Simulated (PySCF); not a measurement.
# C3H7BGe: NMR shieldings, spin-spin couplings, relativistic core levels, part 2 of 2

PySCF 2.14.0. Atoms count from 0. The steps go on from the part before.

## 7. NMR shieldings: PBE0/pcJ-1 Ge:dyall-v2z, non-relativistic

Job settings and geometry (Å):

```
{"job": {"kind": "hnmr", "xc": "PBE0", "basis": {"default": "pcJ-1", "Ge": "dyall-v2z"}, "rel": "nr"}, "charge": 0, "multiplicity": 1}
C      2.556178     1.471652     0.275366
C      1.461154     0.530427     0.182301
C      0.539592    -0.275202     0.113884
B     -0.611217    -1.222611     0.013305
Ge    -2.477631    -0.594045    -0.607491
H      2.341934     2.410602    -0.258101
H      2.743682     1.717622     1.333331
H      3.485324     1.038504    -0.127192
H     -0.458805    -2.387576     0.302139
H     -3.528997    -0.892528     0.485294
H     -2.919152    -1.378805    -1.862552
H     -2.553133     0.909138    -0.939315
```

With the program's defaults for keys left out, this is: PBE0/pcJ-1 Ge:dyall-v2z GIAO NMR shielding, non-relativistic, Gaussian nuclei, gas phase.

What it wrote:

```text
non-relativistic SCF
coarse grid: 45440 points
cycle   1  E = -2219.8077973754  dE = -1.262e+01  |g| = 1.833e+00  |ddm| = 2.955e+00
cycle   2  E = -2219.7574181846  dE =  5.038e-02  |g| = 1.342e+00  |ddm| = 8.013e-01
cycle   3  E = -2219.8332425482  dE = -7.582e-02  |g| = 6.016e-01  |ddm| = 6.884e-01
cycle   4  E = -2219.8574656403  dE = -2.422e-02  |g| = 2.751e-01  |ddm| = 4.051e-01
cycle   5  E = -2219.8766164438  dE = -1.915e-02  |g| = 2.510e-02  |ddm| = 1.872e-01
cycle   6  E = -2219.8766984008  dE = -8.196e-05  |g| = 7.277e-03  |ddm| = 1.833e-02
cycle   7  E = -2219.8767114860  dE = -1.309e-05  |g| = 1.103e-03  |ddm| = 7.071e-03
cycle   8  E = -2219.8767118221  dE = -3.361e-07  |g| = 3.546e-04  |ddm| = 1.647e-03
final grid: 95480 points
cycle   9  E = -2219.8767269069  dE =  2.612e-09  |g| = 4.165e-04  |ddm| = 1.556e-03
cycle  10  E = -2219.8767268589  dE =  4.799e-08  |g| = 5.953e-04  |ddm| = 9.738e-04
cycle  11  E = -2219.8767269524  dE = -9.351e-08  |g| = 1.518e-04  |ddm| = 5.654e-04
cycle  12  E = -2219.8767269580  dE = -5.564e-09  |g| = 1.838e-05  |ddm| = 1.019e-04
converged SCF energy = -2219.8767269580
check of the scalar solution
cycle   1  E = -2219.8767269580  dE = -2.220e+03  |FDS-SDF| = 1.838e-05
cycle   2  E = -2219.8767269579  dE =  1.296e-10  |FDS-SDF| = 2.905e-05
converged, E = -2219.8767269579

Field gradients (au) and densities at the nuclei (bohr^-3)
atom        Vxx        Vyy        Vzz        centre      nuclear mean
  0 C     -0.0530    -0.0727     0.1257        125.100        125.098
  1 C     -0.0952    -0.3247     0.4198        125.525        125.522
  2 C      0.1291     0.2080    -0.3371        125.527        125.524
  3 B     -0.2280    -0.2773     0.5053         70.688         70.687
  4 Ge     0.1760     0.2601    -0.4361      22239.840      22225.993
  5 H     -0.1343    -0.1458     0.2801          0.467          0.467
  6 H     -0.1335    -0.1463     0.2798          0.462          0.462
  7 H     -0.1341    -0.1462     0.2803          0.465          0.465
  8 H     -0.0861    -0.1095     0.1956          0.449          0.449
  9 H     -0.0676    -0.0692     0.1368          0.406          0.406
 10 H     -0.0679    -0.0694     0.1373          0.406          0.406
 11 H     -0.0686    -0.0703     0.1389          0.409          0.409

Core orbital energies (eV)
atom   shell        mean    spread
  4 Ge 1s       -10857.576   0.000
  4 Ge 2s        -1356.456   0.000
  4 Ge 3s         -170.199   0.000
  4 Ge 4s          -15.697   0.000
  4 Ge 2p        -1206.195   0.012
  4 Ge 3p         -119.987   0.036
  4 Ge 3d          -32.837   0.086

Shielding tensors (ppm)
atom      isotropic    diamagn.    paramagn.     s11        s22        s33       span
  0 C       175.09      251.89      -76.80     168.83     169.93     186.52      17.69
  1 C        -3.32      261.95     -265.27     -37.20       9.40      17.82      55.02
  2 C        82.12      252.87     -170.75     -16.62     -10.64     273.62     290.24
  3 B         7.25      195.50     -188.25    -113.49      -0.74     135.97     249.46
  4 Ge     1665.20     2758.06    -1092.86    1606.06    1668.31    1721.23     115.17
  5 H        28.74       29.48       -0.74      24.20      27.36      34.67      10.48
  6 H        28.77       28.83       -0.06      24.88      26.80      34.62       9.74
  7 H        28.80       28.54        0.26      24.50      26.82      35.07      10.56
  8 H        22.66       29.09       -6.43      15.46      25.13      27.39      11.93
  9 H        27.55       27.83       -0.28      21.80      22.73      38.13      16.33
 10 H        27.56       27.78       -0.23      21.80      22.72      38.14      16.34
 11 H        27.75       28.77       -1.02      21.74      23.74      37.78      16.04
```

Run time: 31 s. Hardware: 1 thread of Intel Xeon 6975P-C, shared host; peak memory 1.2 GiB.

## 8. Spin-spin couplings: PBE0/pcJ-1 Ge:dyall-v2z, non-relativistic

Settings changed since step 7:

```diff
@@ -1,2 +1,2 @@
-{"job": {"kind": "hnmr", "xc": "PBE0", "basis": {"default": "pcJ-1", "Ge": "dyall-v2z"}, "rel": "nr"}, "charge": 0, "multiplicity": 1}
+{"job": {"kind": "hj", "xc": "PBE0", "basis": {"default": "pcJ-1", "Ge": "dyall-v2z"}, "rel": "nr", "atoms": [4]}, "charge": 0, "multiplicity": 1}
 C      2.556178     1.471652     0.275366
```

With the program's defaults for keys left out, this is: PBE0/pcJ-1 Ge:dyall-v2z indirect spin-spin coupling, non-relativistic, Gaussian nuclei, gas phase.

What it wrote:

```text
non-relativistic SCF
coarse grid: 45440 points
cycle   1  E = -2219.8077973754  dE = -1.262e+01  |g| = 1.833e+00  |ddm| = 2.955e+00
cycle   2  E = -2219.7574181846  dE =  5.038e-02  |g| = 1.342e+00  |ddm| = 8.013e-01
cycle   3  E = -2219.8332425482  dE = -7.582e-02  |g| = 6.016e-01  |ddm| = 6.884e-01
cycle   4  E = -2219.8574656403  dE = -2.422e-02  |g| = 2.751e-01  |ddm| = 4.051e-01
cycle   5  E = -2219.8766164438  dE = -1.915e-02  |g| = 2.510e-02  |ddm| = 1.872e-01
cycle   6  E = -2219.8766984008  dE = -8.196e-05  |g| = 7.277e-03  |ddm| = 1.833e-02
cycle   7  E = -2219.8767114860  dE = -1.309e-05  |g| = 1.103e-03  |ddm| = 7.071e-03
cycle   8  E = -2219.8767118221  dE = -3.361e-07  |g| = 3.546e-04  |ddm| = 1.647e-03
final grid: 95480 points
cycle   9  E = -2219.8767269069  dE =  2.612e-09  |g| = 4.165e-04  |ddm| = 1.556e-03
cycle  10  E = -2219.8767268589  dE =  4.799e-08  |g| = 5.953e-04  |ddm| = 9.738e-04
cycle  11  E = -2219.8767269524  dE = -9.351e-08  |g| = 1.518e-04  |ddm| = 5.654e-04
cycle  12  E = -2219.8767269580  dE = -5.564e-09  |g| = 1.838e-05  |ddm| = 1.019e-04
converged SCF energy = -2219.8767269580
two-component SCF
cycle   1  E = -2219.8767269580  dE = -2.220e+03  |FDS-SDF| = 1.838e-05
cycle   2  E = -2219.8767269579  dE =  1.178e-10  |FDS-SDF| = 2.905e-05
converged, E = -2219.8767269579

Indirect spin-spin couplings
  i        j     bonds      J/Hz   K/1e19 T2/J   anisotropy/Hz
  4  73Ge   0  13C    4        0.61       -5.77         0.1
  4  73Ge   1  13C    3       -1.85       17.51        -4.9
  4  73Ge   2  13C    2       -1.37       12.96         1.8
  4  73Ge   3  11B    1      -32.69      242.37       -22.0
  4  73Ge   5   1H    5       -2.44        5.82        -0.5
  4  73Ge   6   1H    5        0.15       -0.35        -0.3
  4  73Ge   7   1H    5       -1.15        2.73        -0.4
  4  73Ge   8   1H    2       -2.89        6.87        -1.6
  4  73Ge   9   1H    1      -74.26      176.68       -15.5
  4  73Ge  10   1H    1      -74.47      177.20       -15.4
  4  73Ge  11   1H    1      -79.80      189.87       -14.8
```

Run time: 51 s. Hardware: 1 thread of Intel Xeon 6975P-C, shared host; peak memory 1.1 GiB.

## 9. Shieldings side by side

```csv
run,Ge4,C1,B3,C0,C2,H11,H10,time
"step 3, PBE0/pcJ-1 Ge:dyall-v2z, spin–orbit",1859.3,-1.1,9.0,176.3,83.2,27.9,27.5,86 s
"step 6, PBE0/pcJ-1 Ge:dyall-v2z, spin-free",1668.4,-2.2,7.6,175.1,82.4,27.6,27.4,35 s
"step 7, PBE0/pcJ-1 Ge:dyall-v2z, non-relativistic",1665.2,-3.3,7.2,175.1,82.1,27.8,27.6,31 s
```

## 10. Results

What follows sums up all 2 parts.

```
                                                                     quantity                                               value
                                                                  point group                                                  C1
                                         rotational constants (main isotopes)                               13.77, 0.92, 0.88 GHz
energy from spin-orbit coupling (step 3, PBE0/pcJ-1 Ge:dyall-v2z, spin–orbit)                                          -0.0430 Eh
                     shieldings (step 3, PBE0/pcJ-1 Ge:dyall-v2z, spin–orbit)  C0 176.3, C1 -1.1, C2 83.2, B3 9.0, Ge4 1859.3 ppm
energy from spin-orbit coupling (step 4, PBE0/pcJ-1 Ge:dyall-v2z, spin–orbit)                                          -0.0430 Eh
       largest reduced coupling (step 4, PBE0/pcJ-1 Ge:dyall-v2z, spin–orbit)             Ge4–B3: J = -35.3 Hz, K = 262·10¹⁹ T²/J
       Ge4 2p3/2 binding energy (step 5, PBE0/pcJ-1 Ge:dyall-v2z, spin–orbit)                          1220.0 eV, 2p1/2 1251.7 eV
energy from spin-orbit coupling (step 5, PBE0/pcJ-1 Ge:dyall-v2z, spin–orbit)                                          -0.0430 Eh
                      shieldings (step 6, PBE0/pcJ-1 Ge:dyall-v2z, spin-free)  C0 175.1, C1 -2.2, C2 82.4, B3 7.6, Ge4 1668.4 ppm
               shieldings (step 7, PBE0/pcJ-1 Ge:dyall-v2z, non-relativistic)  C0 175.1, C1 -3.3, C2 82.1, B3 7.2, Ge4 1665.2 ppm
 largest reduced coupling (step 8, PBE0/pcJ-1 Ge:dyall-v2z, non-relativistic)             Ge4–B3: J = -32.7 Hz, K = 242·10¹⁹ T²/J
```

In words: Over 4 steps the energy fell by 0.213 eV; of the close pairs, Ge4–H10 changed most, 1.486 to 1.545 Å. In step 3, C2 has the widest tensor, 290 ppm. Ge4 moves most between the runs, by 194 ppm; the labels say what changes from run to run.
